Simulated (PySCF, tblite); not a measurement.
**C₂H₁₁GeNSi: geometry, infrared bands and NMR shifts**

What infrared bands and NMR shifts should C₂H₁₁GeNSi (`CN[SiH2][CH2][GeH3]`) show?

Computed with tblite 0.8.0 and PySCF 2.14.0, with density-fitted response routines of our own, on a single molecule in the gas phase. Atoms are numbered from 0 throughout.

### Step 1. The molecule as given

16 atoms, charge 0, multiplicity 1; geometry from: force field or distance geometry start.

Bonds of the start (Å): C0–N1 1.42, N1–Si2 1.78, Si2–C3 1.88, C3–Ge4 1.96, C0–H5 1.12, C0–H6 1.13, C0–H7 1.10, N1–H8 1.02, Si2–H9 1.48, Si2–H10 1.46, C3–H11 1.09, C3–H12 1.11, Ge4–H13 1.56, Ge4–H14 1.54, Ge4–H15 1.56.

### Step 2. Geometry optimisation with GFN2-xTB

Job settings and geometry (Å):

```
{"job": {"kind": "relax", "xc": "GFN2-xTB", "basis": "xTB"}, "charge": 0, "multiplicity": 1}
C     -2.759800    -0.687700     0.499100
N     -1.619300     0.085400     0.148600
Si    -0.049100    -0.684000     0.470700
C      1.218800     0.179900    -0.615400
Ge     2.557800     1.105700     0.472400
H     -3.036500    -1.302700    -0.397600
H     -3.681200    -0.068900     0.691800
H     -2.643300    -1.340200     1.378200
H     -1.665000     1.088500     0.341600
H     -0.057000    -2.099800     0.045400
H      0.366400    -0.642200     1.864500
H      0.746900     0.873600    -1.310400
H      1.788900    -0.589200    -1.180100
H      3.593300     0.053400     0.960800
H      1.921600     1.927200     1.606800
H      3.309900     2.110100    -0.452900
```

On the command line:

```
OMP_NUM_THREADS=1 python probes_run.py task.json out
```

One launch serves the whole session: the jobs run in the order shown.

Output:

```text
step      E/eV     max force
  0    -447.63041    2.071
  1    -447.75796    0.680
  2    -447.79724    0.554
  3    -447.84099    0.506
  4    -447.85752    0.360
  5    -447.86968    0.261
  6    -447.87820    0.219
  7    -447.88669    0.222
  8    -447.89436    0.212
  9    -447.89959    0.158
 10    -447.90226    0.099
 11    -447.90387    0.103
 12    -447.90571    0.118
 13    -447.90806    0.128
 14    -447.91028    0.128
 15    -447.91195    0.106
 16    -447.91343    0.104
 17    -447.91526    0.123
 18    -447.91759    0.152
 19    -447.91982    0.146
 20    -447.92133    0.081
 21    -447.92233    0.091
 22    -447.92346    0.104
 23    -447.92508    0.112
 24    -447.92712    0.127
 25    -447.92922    0.113
 26    -447.93123    0.137
 27    -447.93324    0.130
 28    -447.93511    0.119
 29    -447.93651    0.074
 30    -447.93746    0.071
 31    -447.93827    0.079
 32    -447.93921    0.104
 33    -447.94024    0.099
 34    -447.94108    0.067
 35    -447.94166    0.062
 36    -447.94219    0.062
 37    -447.94278    0.075
 38    -447.94340    0.087
 39    -447.94406    0.074
 40    -447.94480    0.075
 41    -447.94561    0.094
 42    -447.94636    0.088
 43    -447.94692    0.064
 44    -447.94745    0.068
 45    -447.94816    0.085
 46    -447.94975    0.122
 47    -447.95135    0.127
 48    -447.95293    0.087
 49    -447.95424    0.087
 50    -447.95584    0.106
 51    -447.95789    0.161
 52    -447.96047    0.193
 53    -447.96283    0.180
 54    -447.96571    0.106
 55    -447.96871    0.180
 56    -447.97263    0.219
 57    -447.97975    0.208
 58    -447.98418    0.296
 59    -447.98417    0.380
 60    -447.99122    0.107
 61    -447.99252    0.104
 62    -447.99446    0.115
 63    -447.99557    0.106
 64    -447.99991    0.102
 65    -448.00251    0.111
 66    -448.00471    0.088
 67    -448.00616    0.097
 68    -448.00755    0.096
 69    -448.00866    0.111
 70    -448.01012    0.110
 71    -448.01166    0.091
 72    -448.01260    0.076
 73    -448.01338    0.057
 74    -448.01402    0.056
 75    -448.01460    0.057
 76    -448.01507    0.058
 77    -448.01549    0.052
 78    -448.01595    0.053
 79    -448.01630    0.052
 80    -448.01679    0.051
 81    -448.01742    0.074
 82    -448.01806    0.072
 83    -448.01862    0.048
 84    -448.01904    0.052
 85    -448.01951    0.055
 86    -448.02015    0.075
 87    -448.02074    0.071
 88    -448.02099    0.075
 89    -448.02127    0.031
 90    -448.02142    0.028
 91    -448.02179    0.047
 92    -448.02222    0.062
 93    -448.02281    0.058
 94    -448.02322    0.049
 95    -448.02351    0.046
 96    -448.02386    0.044
 97    -448.02448    0.070
 98    -448.02520    0.079
 99    -448.02574    0.049
100    -448.02613    0.032
101    -448.02629    0.031
102    -448.02654    0.037
103    -448.02678    0.032
104    -448.02698    0.034
105    -448.02712    0.023
106    -448.02724    0.022
107    -448.02732    0.025
108    -448.02738    0.019
109    -448.02745    0.021
110    -448.02753    0.022
111    -448.02762    0.026
112    -448.02775    0.024
113    -448.02796    0.030
114    -448.02827    0.038
115    -448.02868    0.046
116    -448.02915    0.060
117    -448.02971    0.069
118    -448.03059    0.092
119    -448.03197    0.085
120    -448.03407    0.102
121    -448.03576    0.107
122    -448.03745    0.118
123    -448.03795    0.133
124    -448.03978    0.100
125    -448.04100    0.097
126    -448.04231    0.111
127    -448.04408    0.114
128    -448.04559    0.123
129    -448.04714    0.149
130    -448.04811    0.095
131    -448.04896    0.052
132    -448.04948    0.054
133    -448.05002    0.059
134    -448.05093    0.067
135    -448.05150    0.057
136    -448.05200    0.055
137    -448.05236    0.044
138    -448.05262    0.035
139    -448.05283    0.030
140    -448.05301    0.027
141    -448.05323    0.031
142    -448.05348    0.046
143    -448.05379    0.058
144    -448.05413    0.050
145    -448.05440    0.031
146    -448.05457    0.027
147    -448.05471    0.032
148    -448.05490    0.035
149    -448.05518    0.036
150    -448.05555    0.045
151    -448.05598    0.042
152    -448.05647    0.063
153    -448.05706    0.069
154    -448.05769    0.071
155    -448.05818    0.046
156    -448.05843    0.023
157    -448.05854    0.017
158    -448.05859    0.017
159    -448.05866    0.018
160    -448.05875    0.018
161    -448.05886    0.020
162    -448.05898    0.025
163    -448.05912    0.031
164    -448.05926    0.029
165    -448.05939    0.030
166    -448.05951    0.024
167    -448.05963    0.030
168    -448.05976    0.030
169    -448.05993    0.032
170    -448.06014    0.034
171    -448.06043    0.044
172    -448.06082    0.062
173    -448.06135    0.073
174    -448.06199    0.074
175    -448.06264    0.069
176    -448.06323    0.068
177    -448.06368    0.086
178    -448.06434    0.075
179    -448.06457    0.054
180    -448.06495    0.049
181    -448.06519    0.038
182    -448.06544    0.034
183    -448.06560    0.026
184    -448.06570    0.024
185    -448.06577    0.024
186    -448.06585    0.017
187    -448.06599    0.021
188    -448.06608    0.021
189    -448.06619    0.022
190    -448.06629    0.017
191    -448.06636    0.014
192    -448.06640    0.016
193    -448.06643    0.010
```

Step by step: (not every step is listed)

```tsv
step	energy from step 0 (eV)	largest force (eV/Å)
0	0.0000	2.0713
1	-0.1276	0.6801
2	-0.1668	0.5535
3	-0.2106	0.5064
4	-0.2271	0.3603
5	-0.2393	0.2615
6	-0.2478	0.2193
7	-0.2563	0.2224
8	-0.2640	0.2118
26	-0.3008	0.1373
44	-0.3170	0.0681
62	-0.3641	0.1146
80	-0.3864	0.0511
98	-0.3948	0.0791
116	-0.3987	0.0602
134	-0.4205	0.0675
152	-0.4261	0.0631
170	-0.4297	0.0343
188	-0.4357	0.0211
189	-0.4358	0.0217
190	-0.4359	0.0171
191	-0.4359	0.0143
192	-0.4360	0.0158
193	-0.4360	0.0095
```

Distances of close pairs at the start and the end, largest changes first:

```tsv
bond	before (Å)	after (Å)	change (Å)
N1–Si2	1.778	1.714	-0.064
Ge4–H13	1.555	1.497	-0.058
Ge4–H15	1.559	1.502	-0.057
Ge4–H14	1.538	1.500	-0.038
C0–H6	1.127	1.092	-0.035
C0–H5	1.122	1.088	-0.034
C3–H12	1.111	1.088	-0.023
Si2–H10	1.455	1.477	+0.022
```

The final coordinates are the input of the step that follows.

### Step 3. Vibrational analysis with GFN2-xTB

Job settings and geometry (Å):

```
{"job": {"kind": "ir", "xc": "GFN2-xTB", "basis": "xTB"}, "charge": 0, "multiplicity": 1}
C     -2.561990    -0.444196     0.869981
N     -1.290750     0.000244     0.355296
Si    -0.019616    -1.078171    -0.043453
C      1.372170    -0.003550    -0.753863
Ge     2.108408     1.295837     0.508994
H     -2.810831    -1.394960     0.404366
H     -3.342464     0.279675     0.628106
H     -2.550043    -0.590368     1.955632
H     -1.045980     0.918321     0.698462
H     -0.549961    -1.982532    -1.071952
H      0.513927    -1.890129     1.068492
H      1.021615     0.523078    -1.639592
H      2.173922    -0.664043    -1.078751
H      2.565041     0.660423     1.785461
H      1.115697     2.353506     0.891394
H      3.293256     2.025809    -0.055019
```

Output:

```text
mode    cm-1     km/mol
  1      40.1      0.67
  2      82.3      0.86
  3     100.8      0.20
  4     128.8      0.63
  5     149.3      2.38
  6     181.3      0.42
  7     302.8     10.59
  8     444.6     38.92
  9     469.4     46.52
 10     482.7      8.52
 11     495.1     98.84
 12     573.0     43.58
 13     613.9     38.86
 14     683.9    139.58
 15     745.3    219.60
 16     766.3    365.11
 17     797.7    290.65
 18     819.4    155.81
 19     844.2    277.06
 20     869.0     77.30
 21     875.0    101.89
 22    1015.3      3.38
 23    1064.8     31.36
 24    1109.1      8.02
 25    1118.2     82.28
 26    1162.8     69.10
 27    1359.9     92.67
 28    1423.1      2.74
 29    1441.1      0.41
 30    1492.4      3.59
 31    1503.7      2.63
 32    1945.1    197.36
 33    2025.1    529.22
 34    2046.3    422.07
 35    2134.2    451.32
 36    2214.8    299.77
 37    2911.5     68.70
 38    2975.8     50.60
 39    2979.2     49.69
 40    2988.5     25.44
 41    3033.1     31.28
 42    3422.0      6.26
```

The strongest bands and the atoms that carry them (share of the mass-weighted mode):

```tsv
cm⁻¹	km/mol	atoms
745	219.6	H10 31 %, H9 26 %, C3 19 %
766	365.1	C3 28 %, Si2 17 %
798	290.6	H13 17 %, H14 16 %, H9 16 %, H10 16 %
844	277.1	Si2 34 %, N1 16 %, C3 12 %
2025	529.2	H15 50 %, H14 46 %
2046	422.1	H13 75 %, H14 17 %
2134	451.3	H10 93 %
2215	299.8	H9 94 %
```

### Step 4. Shielding tensors: PBE0/pcSseg-1

The job, as its differences from that of step 3:

```diff
@@ -1,2 +1,2 @@
-{"job": {"kind": "ir", "xc": "GFN2-xTB", "basis": "xTB"}, "charge": 0, "multiplicity": 1}
+{"job": {"kind": "nmr", "xc": "PBE0", "basis": "pcSseg-1"}, "charge": 0, "multiplicity": 1}
 C     -2.561990    -0.444196     0.869981
```

Method: GIAO PBE0/pcSseg-1 NMR shielding, non-relativistic, gas phase.

Output:

```text
coarse grid: 56504 points
cycle   1  E = -2503.2065580457  dE = -4.592e-01  |g| = 9.357e-01  |ddm| = 3.526e+00
cycle   2  E = -2503.1610464979  dE =  4.551e-02  |g| = 9.907e-01  |ddm| = 1.153e+00
cycle   3  E = -2503.2853171539  dE = -1.243e-01  |g| = 1.177e-01  |ddm| = 7.807e-01
cycle   4  E = -2503.2879882028  dE = -2.671e-03  |g| = 4.775e-02  |ddm| = 1.386e-01
cycle   5  E = -2503.2883618036  dE = -3.736e-04  |g| = 5.734e-03  |ddm| = 3.899e-02
cycle   6  E = -2503.2883675874  dE = -5.784e-06  |g| = 1.984e-03  |ddm| = 6.595e-03
final grid: 117464 points
cycle   7  E = -2503.2884014206  dE =  8.646e-07  |g| = 2.731e-03  |ddm| = 4.340e-03
cycle   8  E = -2503.2883994756  dE =  1.945e-06  |g| = 3.867e-03  |ddm| = 5.770e-03
cycle   9  E = -2503.2884033821  dE = -3.906e-06  |g| = 1.458e-04  |ddm| = 3.360e-03
cycle  10  E = -2503.2884033854  dE = -3.310e-09  |g| = 2.697e-05  |ddm| = 1.306e-04
cycle  11  E = -2503.2884033855  dE = -1.578e-10  |g| = 3.887e-06  |ddm| = 2.713e-05
converged SCF energy = -2503.2884033855

GIAO shielding tensors (ppm)
atom      isotropic    diamagn.    paramagn.     s11        s22        s33       span
  0 C      154.296     240.453     -86.157    129.802    145.287    187.799     57.997
  1 N      251.828     326.056     -74.228    219.756    248.673    287.054     67.298
  2 Si     379.919     881.756    -501.837    345.581    357.452    436.722     91.141
  3 C      198.417     256.940     -58.523    187.473    198.927    208.852     21.379
  4 Ge    1569.312    2755.867   -1186.556   1491.159   1519.499   1697.277    206.117
  5 H       29.158      28.030       1.128     25.018     27.106     35.350     10.332
  6 H       28.766      27.240       1.526     23.391     26.587     36.320     12.929
  7 H       28.822      27.343       1.478     23.253     27.003     36.209     12.956
  8 H       31.997      36.460      -4.464     20.678     33.762     41.551     20.873
  9 H       26.815      30.662      -3.847     23.390     24.853     32.202      8.812
 10 H       26.817      30.753      -3.936     23.593     24.923     31.937      8.344
 11 H       31.537      32.762      -1.224     26.394     28.335     39.883     13.489
 12 H       32.018      30.910       1.108     25.730     29.065     41.259     15.529
 13 H       28.237      29.647      -1.410     21.638     23.306     39.767     18.129
 14 H       28.287      30.413      -2.126     21.140     24.471     39.249     18.109
 15 H       27.962      28.729      -0.767     21.052     22.349     40.485     19.433
```

Run time: 34 s. Hardware: 1 thread of Arm Neoverse V1, shared host; peak memory 0.83 GiB.

Shifts follow as δ = σ(reference) − σ, with reference shieldings (ppm) from runs at the same level and on the same kind of geometry: ¹H TMS 31.72, ¹³C TMS 186.9, ²⁹Si TMS 349.2, ¹⁵N NH3 267.7, ⁷³Ge GeMe4 1331. The references are single molecules in the gas phase, so shifts against H2O, NH3, PH3, H3PO4 or CFCl3 are not on the usual liquid scales and can be off by tens of ppm. Atoms listed in one row are averaged.

```tsv
atoms	environment	σ (ppm)	δ (ppm)
C0	methyl carbon bonded to N	154.3	32.6
C3	sp3 CH2 bonded to Ge and Si	198.4	-11.5
H9, H10	hydrogen on a silicon bonded to C, N	26.82	4.90
H13, H14, H15	hydrogen on a germanium bonded to C	28.16	3.55
H5, H6, H7	hydrogen on a methyl carbon bonded to N	28.92	2.80
H11, H12	hydrogen on an sp3 CH2 bonded to Ge and Si	31.78	-0.06
H8	hydrogen on a nitrogen bonded to C, Si	32.00	-0.28
N1	nitrogen bonded to C, Si, H	251.8	15.9
Si2	silicon bonded to C, N, 2 H	379.9	-30.8
Ge4	germanium bonded to C, 3 H	1569	-238
```

The run also stored atomic charges by several schemes (e):

```tsv
atoms	Mulliken	IAO	Hirshfeld	ESP fit
C0	-0.09	-0.30	-0.07	-0.21
N1	-0.70	-0.68	-0.25	-0.62
Si2	0.79	0.90	0.36	0.60
C3	-0.80	-0.79	-0.24	-0.69
Ge4	0.20	0.48	0.30	0.41
```

Mayer bond orders: C0–N1 0.97, N1–Si2 1.01, Si2–C3 0.89, C3–Ge4 0.97.

Orbitals, density, ELF and potential are computed afterwards from the orbital file.

Frontier orbitals at PBE0/pcSseg-1, with the share of their density that lies nearest to each atom:

```tsv
orbital	energy (eV)	lies on
HOMO	-6.69	N1 60 %; H7, H8, H10 about 8 % each
LUMO	0.74	Si2 12 %; H8, H9, H10 about 11 % each; H5, H15 about 7 % each
```

ELF in a plane through or near 9 of the atoms.

Ten even steps from '0' (0.00) to '9' (1.00):
```
0000000000000000000000000000
0000000000000000000000000000
0000000000000000000000000000
0000000015640000000000000000
0000000179998000000000000000
0000010189998001000000000000
0003895359995079701354100000
0018999412671099823687200000
0029999256130068665166100000
0019999322452045546255100000
0003884347877548863899610000
0000110136339602521999910000
0000000279758501530399500000
0000000599965469990001000000
0000000499930299997000000000
0000000058400199998000000000
0000000000000079982000000000
0000000000000013310000000000
0000000000000000000000000000
0000000000000000000000000000
```
The map spans 12.8 Å across and 9.7 Å up, centred on the molecule. Atoms in the plane (x, y in Å): C0 (2.6, 0.5), N1 (1.2, 0.3), C3 (-1.4, -0.9), H5 (3.1, -0.5), H8 (0.7, 1.2), H9 (1.0, -2.2), H12 (-2.0, -1.7), H14 (-1.7, 2.0), H15 (-3.8, 0.8).

On the surface of density 0.002 e/bohr³ the electrostatic potential runs from -0.98 V near N1 to 1.21 V near H8.

### Step 5. Summary of results

| quantity | value |
| --- | --- |
| strongest single infrared mode (GFN2-xTB) | 2025 cm⁻¹, 529 km/mol |
| zero-point energy (GFN2-xTB) | 74.1 kcal/mol |
| ¹³C shifts against TMS (PBE0/pcSseg-1) | 32.6, -11.5 ppm |
| ¹H shifts against TMS (PBE0/pcSseg-1, means over atoms taken as alike) | 4.90, 3.55, 2.80, -0.06, -0.28 ppm |
| ¹⁵N shifts against NH3 (PBE0/pcSseg-1) | 15.9 ppm |
| ²⁹Si shifts against TMS (PBE0/pcSseg-1) | -30.8 ppm |
| ⁷³Ge shifts against GeMe4 (PBE0/pcSseg-1) | -238 ppm |
| surface potential, least and greatest | -0.98 V and 1.21 V |

In words: Relaxing lowered the energy by 0.436 eV in 193 steps; the close pair that moved most is N1–Si2, from 1.778 to 1.714 Å. All 42 modes are real, so the xTB geometry is a minimum. The strongest single mode, at 2025 cm⁻¹, moves mainly H15 and H14. GFN2-xTB is a fitted tight-binding method: band positions and strengths are rough. Its intensities can rank the bands wrongly. At PBE0/pcSseg-1: The widest tensor belongs to Ge4: span 206 ppm, with a paramagnetic part of -1187 ppm. Spin-orbit coupling is left out, which matters for shieldings and couplings at and beside the heavy atoms.
